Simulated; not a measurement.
# Filling a parabolic well with ω = 0.248 hartree*, with a point charge of +1 at the centre, 7 to 13 electrons, part 2 of 2

a radial solver, non-relativistic spin-polarised Kohn-Sham, PBE, spherically averaged shells. The steps go on from the part before.

### Step 6. Electron number 11

Trying: add 1d up. Settings:

```ini
kind = parabolic
xc = PBE
omega = 0.248  # hartree
z = 1  # e
electrons = 11
background = 0  # e
configuration = 1s2 1p6 1d(up 1, down 0) 2s2
```

Main fields of the result record, rounded:

```text
{
  "status": "converged",
  "energy_total [hartree]": 15.7652353,
  "energy_kinetic [hartree]": 2.368777,
  "energy_external [hartree]": 2.080555,
  "energy_hartree [hartree]": 13.72312,
  "energy_xc [hartree]": -2.407215,
  "energy_background [hartree]": 0.0,
  "orbitals [level, occupation, hartree, mean radius in bohr]": [
    ["1s up", 1, 2.46684, 2.71265],
    ["1p up", 3, 2.61563, 4.29704],
    ["1d up", 1, 2.73949, 4.80683],
    ["2s up", 1, 2.68506, 3.72289],
    ["1s down", 1, 2.46964, 2.64294],
    ["1p down", 3, 2.62484, 4.26644],
    ["2s down", 1, 2.6924, 3.76734]
  ],
  "r2_mean [bohr^2]": 18.06278,
  "mag [bohr magneton]": 1,
  "err": 1.8e-09
}
```

Trying: add 1f up. Changed: configuration = 1s2 1p6 2s2 1f(up 1, down 0).

Result:

```text
{
  "status": "converged",
  "energy_total [hartree]": 15.9074443,
  "energy_kinetic [hartree]": 2.484397,
  "energy_external [hartree]": 2.174043,
  "energy_hartree [hartree]": 13.64408,
  "energy_xc [hartree]": -2.395074,
  "energy_background [hartree]": 0.0,
  "orbitals [level, occupation, hartree, mean radius in bohr]": [
    ["1s up", 1, 2.45896, 2.68542],
    ["1p up", 3, 2.60986, 4.29425],
    ["2s up", 1, 2.67768, 3.7443],
    ["1f up", 1, 2.87605, 5.2078],
    ["1s down", 1, 2.4596, 2.61923],
    ["1p down", 3, 2.61776, 4.23515],
    ["2s down", 1, 2.6865, 3.76442]
  ],
  "r2_mean [bohr^2]": 18.31602,
  "mag [bohr magneton]": 1,
  "err": 1.9e-09
}
```

Trying: move 2s down to 1d up. Changed: configuration = 1s2 1p6 1d(up 2, down 0) 2s(up 1, down 0).

Result:

```text
{
  "status": "converged",
  "energy_total [hartree]": 15.8087414,
  "energy_kinetic [hartree]": 2.356888,
  "energy_external [hartree]": 2.242155,
  "energy_hartree [hartree]": 13.61731,
  "energy_xc [hartree]": -2.407614,
  "energy_background [hartree]": 0.0,
  "orbitals [level, occupation, hartree, mean radius in bohr]": [
    ["1s up", 1, 2.42732, 2.3138],
    ["1p up", 3, 2.60734, 4.28024],
    ["1d up", 2, 2.7321, 4.80343],
    ["2s up", 1, 2.64951, 3.9001],
    ["1s down", 1, 2.45487, 2.44376],
    ["1p down", 3, 2.63137, 4.16372]
  ],
  "r2_mean [bohr^2]": 18.0884,
  "mag [bohr magneton]": 3,
  "err": 1.8e-09
}
```

| candidate | configuration | above the lowest (hartree*) |
| --- | --- | --- |
| add 1d up | 1s2 1p6 1d(up 1, down 0) 2s2 | lowest |
| add 1f up | 1s2 1p6 2s2 1f(up 1, down 0) | 0.142 |
| move 2s down to 1d up | 1s2 1p6 1d(up 2, down 0) 2s(up 1, down 0) | 0.0435 |

The series goes on from 1s2 1p6 1d(up 1, down 0) 2s2.

### Step 7. N = 12

Trying: add 1d up. Settings:

```ini
kind = parabolic
xc = PBE
omega = 0.248  # hartree
z = 1  # e
electrons = 12
background = 0  # e
configuration = 1s2 1p6 1d(up 2, down 0) 2s2
```

Main fields of the result record, rounded:

```text
{
  "status": "converged",
  "energy_total [hartree]": 18.5855155,
  "energy_kinetic [hartree]": 2.55148,
  "energy_external [hartree]": 2.922391,
  "energy_hartree [hartree]": 15.73055,
  "energy_xc [hartree]": -2.618901,
  "energy_background [hartree]": 0.0,
  "orbitals [level, occupation, hartree, mean radius in bohr]": [
    ["1s up", 1, 2.64027, 2.76854],
    ["1p up", 3, 2.78229, 4.39453],
    ["1d up", 2, 2.90072, 4.90034],
    ["2s up", 1, 2.84741, 3.77082],
    ["1s down", 1, 2.64539, 2.63503],
    ["1p down", 3, 2.7991, 4.33907],
    ["2s down", 1, 2.86061, 3.85687]
  ],
  "r2_mean [bohr^2]": 19.28483,
  "mag [bohr magneton]": 2,
  "err": 1.1e-09
}
```

Trying: add 1d down. Changed: configuration = 1s2 1p6 1d(up 1, down 1) 2s2.

Result:

```text
{
  "status": "converged",
  "energy_total [hartree]": 18.5953547,
  "energy_kinetic [hartree]": 2.54989,
  "energy_external [hartree]": 2.926817,
  "energy_hartree [hartree]": 15.72671,
  "energy_xc [hartree]": -2.608059,
  "energy_background [hartree]": 0.0,
  "orbitals [level, occupation, hartree, mean radius in bohr]": [
    ["1s up", 1, 2.64234, 2.70188],
    ["1p up", 3, 2.78988, 4.37072],
    ["1d up", 1, 2.90958, 4.8927],
    ["2s up", 1, 2.85287, 3.81577],
    ["1s down", 1, 2.64234, 2.70188],
    ["1p down", 3, 2.78988, 4.37072],
    ["1d down", 1, 2.90958, 4.8927],
    ["2s down", 1, 2.85287, 3.81577]
  ],
  "r2_mean [bohr^2]": 19.29458,
  "mag [bohr magneton]": 0,
  "err": 7.2e-10
}
```

Trying: add 1f up. Changed: configuration = 1s2 1p6 1d(up 1, down 0) 2s2 1f(up 1, down 0).

Result:

```text
{
  "status": "converged",
  "energy_total [hartree]": 18.7224003,
  "energy_kinetic [hartree]": 2.66487,
  "energy_external [hartree]": 3.012571,
  "energy_hartree [hartree]": 15.65288,
  "energy_xc [hartree]": -2.607921,
  "energy_background [hartree]": 0.0,
  "orbitals [level, occupation, hartree, mean radius in bohr]": [
    ["1s up", 1, 2.633, 2.74192],
    ["1p up", 3, 2.777, 4.38997],
    ["1d up", 1, 2.89566, 4.89931],
    ["2s up", 1, 2.84079, 3.78984],
    ["1f up", 1, 3.03257, 5.29525],
    ["1s down", 1, 2.6361, 2.61405],
    ["1p down", 3, 2.79253, 4.30812],
    ["2s down", 1, 2.85524, 3.85185]
  ],
  "r2_mean [bohr^2]": 19.5102,
  "mag [bohr magneton]": 2,
  "err": 2.2e-10
}
```

Trying: move 1d up to 1d down: the same state as a run above.

Trying: move 2s down to 1d up. Changed: configuration = 1s2 1p6 1d(up 3, down 0) 2s(up 1, down 0).

Result:

```text
{
  "status": "converged",
  "energy_total [hartree]": 18.6223166,
  "energy_kinetic [hartree]": 2.54214,
  "energy_external [hartree]": 3.075439,
  "energy_hartree [hartree]": 15.63263,
  "energy_xc [hartree]": -2.627893,
  "energy_background [hartree]": 0.0,
  "orbitals [level, occupation, hartree, mean radius in bohr]": [
    ["1s up", 1, 2.6029, 2.35234],
    ["1p up", 3, 2.77528, 4.37643],
    ["1d up", 3, 2.89462, 4.89602],
    ["2s up", 1, 2.81404, 3.96379],
    ["1s down", 1, 2.63092, 2.43633],
    ["1p down", 3, 2.80579, 4.23466]
  ],
  "r2_mean [bohr^2]": 19.30297,
  "mag [bohr magneton]": 4,
  "err": 1.8e-09
}
```

| candidate | configuration | above the lowest (hartree*) |
| --- | --- | --- |
| add 1d up | 1s2 1p6 1d(up 2, down 0) 2s2 | lowest |
| add 1d down | 1s2 1p6 1d(up 1, down 1) 2s2 | 0.00984 |
| add 1f up | 1s2 1p6 1d(up 1, down 0) 2s2 1f(up 1, down 0) | 0.137 |
| move 1d up to 1d down | 1s2 1p6 1d(up 1, down 1) 2s2 | 0.00984 |
| move 2s down to 1d up | 1s2 1p6 1d(up 3, down 0) 2s(up 1, down 0) | 0.0368 |

Kept: 1s2 1p6 1d(up 2, down 0) 2s2.

From the same record, its empty bound levels (hartree) and its density (bohr, e/bohr³):

```text
empty: [["1f up", 3.0376], ["2p up", 3.1074], ["1g up", 3.1903], ["1d down", 2.9205], ["1f down", 3.0585], ["2p down", 3.1178], ["1g down", 3.2112]]
r: [0.1757, 0.6171, 1.058, 1.5, 1.941, 2.383, 2.824, 3.265, 3.707, 4.148, 4.59, 5.031, 5.472, 5.914, 6.355, 6.797, 7.238, 7.679, 8.121, 8.562]
n: [0.3521, 0.1509, 0.07024, 0.03634, 0.02215, 0.01675, 0.01527, 0.01517, 0.01503, 0.01409, 0.01217, 0.009519, 0.006657, 0.004112, 0.002245, 0.00109, 0.0004759, 0.0001854, 6.41e-05, 1.974e-05]
```

### Step 8. 13 electrons

Trying: add 1d up. Settings:

```ini
kind = parabolic
xc = PBE
omega = 0.248  # hartree
z = 1  # e
electrons = 13
background = 0  # e
configuration = 1s2 1p6 1d(up 3, down 0) 2s2
```

Main fields of the result record, rounded:

```text
{
  "status": "converged",
  "energy_total [hartree]": 21.565921,
  "energy_kinetic [hartree]": 2.724429,
  "energy_external [hartree]": 3.817375,
  "energy_hartree [hartree]": 17.86057,
  "energy_xc [hartree]": -2.836456,
  "energy_background [hartree]": 0.0,
  "orbitals [level, occupation, hartree, mean radius in bohr]": [
    ["1s up", 1, 2.80976, 2.81731],
    ["1p up", 3, 2.94607, 4.48612],
    ["1d up", 3, 3.0597, 4.98966],
    ["2s up", 1, 3.00722, 3.82035],
    ["1s down", 1, 2.81682, 2.62397],
    ["1p down", 3, 2.96935, 4.40941],
    ["2s down", 1, 3.02534, 3.9462]
  ],
  "r2_mean [bohr^2]": 20.44367,
  "mag [bohr magneton]": 3,
  "err": 1.9e-09
}
```

Trying: add 1d down. Changed: configuration = 1s2 1p6 1d(up 2, down 1) 2s2.

Result:

```text
{
  "status": "converged",
  "energy_total [hartree]": 21.5838758,
  "energy_kinetic [hartree]": 2.72165,
  "energy_external [hartree]": 3.825361,
  "energy_hartree [hartree]": 17.85363,
  "energy_xc [hartree]": -2.816767,
  "energy_background [hartree]": 0.0,
  "orbitals [level, occupation, hartree, mean radius in bohr]": [
    ["1s up", 1, 2.8113, 2.75229],
    ["1p up", 3, 2.95252, 4.46657],
    ["1d up", 2, 3.06715, 4.98442],
    ["2s up", 1, 3.01145, 3.86595],
    ["1s down", 1, 2.81365, 2.68878],
    ["1p down", 3, 2.96015, 4.44211],
    ["1d down", 1, 3.07603, 4.97578],
    ["2s down", 1, 3.01733, 3.90756]
  ],
  "r2_mean [bohr^2]": 20.46026,
  "mag [bohr magneton]": 1,
  "err": 1.8e-09
}
```

Trying: add 1f up. Changed: configuration = 1s2 1p6 1d(up 2, down 0) 2s2 1f(up 1, down 0).

Result:

```text
{
  "status": "converged",
  "energy_total [hartree]": 21.6979798,
  "energy_kinetic [hartree]": 2.835579,
  "energy_external [hartree]": 3.904556,
  "energy_hartree [hartree]": 17.78424,
  "energy_xc [hartree]": -2.8264,
  "energy_background [hartree]": 0.0,
  "orbitals [level, occupation, hartree, mean radius in bohr]": [
    ["1s up", 1, 2.80302, 2.79138],
    ["1p up", 3, 2.94116, 4.48027],
    ["1d up", 2, 3.05509, 4.98717],
    ["2s up", 1, 3.00121, 3.83748],
    ["1f up", 1, 3.18721, 5.38035],
    ["1s down", 1, 2.8082, 2.60542],
    ["1p down", 3, 2.96324, 4.37884],
    ["2s down", 1, 3.02042, 3.93945]
  ],
  "r2_mean [bohr^2]": 20.64586,
  "mag [bohr magneton]": 3,
  "err": 8e-10
}
```

Trying: move 1d up to 1d down: the same state as a run above.

Trying: move 2s down to 1d up. Changed: configuration = 1s2 1p6 1d(up 4, down 0) 2s(up 1, down 0).

Result:

```text
{
  "status": "converged",
  "energy_total [hartree]": 21.5971085,
  "energy_kinetic [hartree]": 2.717521,
  "energy_external [hartree]": 3.962611,
  "energy_hartree [hartree]": 17.7697,
  "energy_xc [hartree]": -2.852724,
  "energy_background [hartree]": 0.0,
  "orbitals [level, occupation, hartree, mean radius in bohr]": [
    ["1s up", 1, 2.77429, 2.387],
    ["1p up", 3, 2.94, 4.4676],
    ["1d up", 4, 3.05452, 4.98489],
    ["2s up", 1, 2.97575, 4.02693],
    ["1s down", 1, 2.80258, 2.42678],
    ["1p down", 3, 2.97612, 4.30346]
  ],
  "r2_mean [bohr^2]": 20.45646,
  "mag [bohr magneton]": 5,
  "err": 2.3e-10
}
```

| candidate | configuration | above the lowest (hartree*) |
| --- | --- | --- |
| add 1d up | 1s2 1p6 1d(up 3, down 0) 2s2 | lowest |
| add 1d down | 1s2 1p6 1d(up 2, down 1) 2s2 | 0.0180 |
| add 1f up | 1s2 1p6 1d(up 2, down 0) 2s2 1f(up 1, down 0) | 0.132 |
| move 1d up to 1d down | 1s2 1p6 1d(up 2, down 1) 2s2 | 0.0180 |
| move 2s down to 1d up | 1s2 1p6 1d(up 4, down 0) 2s(up 1, down 0) | 0.0312 |

Lowest: 1s2 1p6 1d(up 3, down 0) 2s2.

### Step 9. Collected

| N | configuration | unpaired | chemical potential (hartree*) | addition energy (hartree*) | rms radius (bohr*) |
| --- | --- | --- | --- | --- | --- |
| 7 | 1s2 1p(up 3, down 2) | 1 | 1.795 | 0.190 | 3.56 |
| 8 | 1s2 1p6 | 0 | 1.985 | 0.239 | 3.74 |
| 9 | 1s2 1p6 2s(up 1, down 0) | 1 | 2.225 | 0.207 | 3.92 |
| 10 | 1s2 1p6 2s2 | 0 | 2.432 | 0.226 | 4.09 |
| 11 | 1s2 1p6 1d(up 1, down 0) 2s2 | 1 | 2.658 | 0.162 | 4.25 |
| 12 | 1s2 1p6 1d(up 2, down 0) 2s2 | 2 | 2.820 | 0.160 | 4.39 |
| 13 | 1s2 1p6 1d(up 3, down 0) 2s2 | 3 | 2.980 | - | 4.52 |

Chemical potential E(N) - E(N-1); addition energy E(N+1) + E(N-1) - 2E(N).

Density of N = 13:

r (bohr*), 4πr² × density and a bar:
```
     0.18       0.14 #
     0.86       0.90 ########
     1.54       1.01 #########
     2.23       1.10 ##########
     2.91       1.60 ##############
     3.59       2.49 ######################
     4.27       3.31 #############################
     4.95       3.44 ##############################
     5.63       2.67 #######################
     6.32       1.51 #############
     7.00       0.62 #####
     7.68       0.20 ##
     8.36       0.05 
     9.04       0.01
```

### Step 10. Outcome

What follows sums up all 2 parts.

```
               quantity                                     value
     closed shells at N                                  8 and 10
largest addition energy  0.239 hartree* at N = 8 (of N = 7 to 12)
most unpaired electrons                               3 at N = 13
configuration at N = 13              1s2 1p6 1d(up 3, down 0) 2s2
```

Shells close at N = 8 and 10; the largest second difference falls on N = 8. Among the lowest states kept at each count, up to 3 electrons are unpaired (N = 13), since exchange favours parallel spins. The model keeps every shell spherical, so real clusters and dots, which can deform, may order levels otherwise.
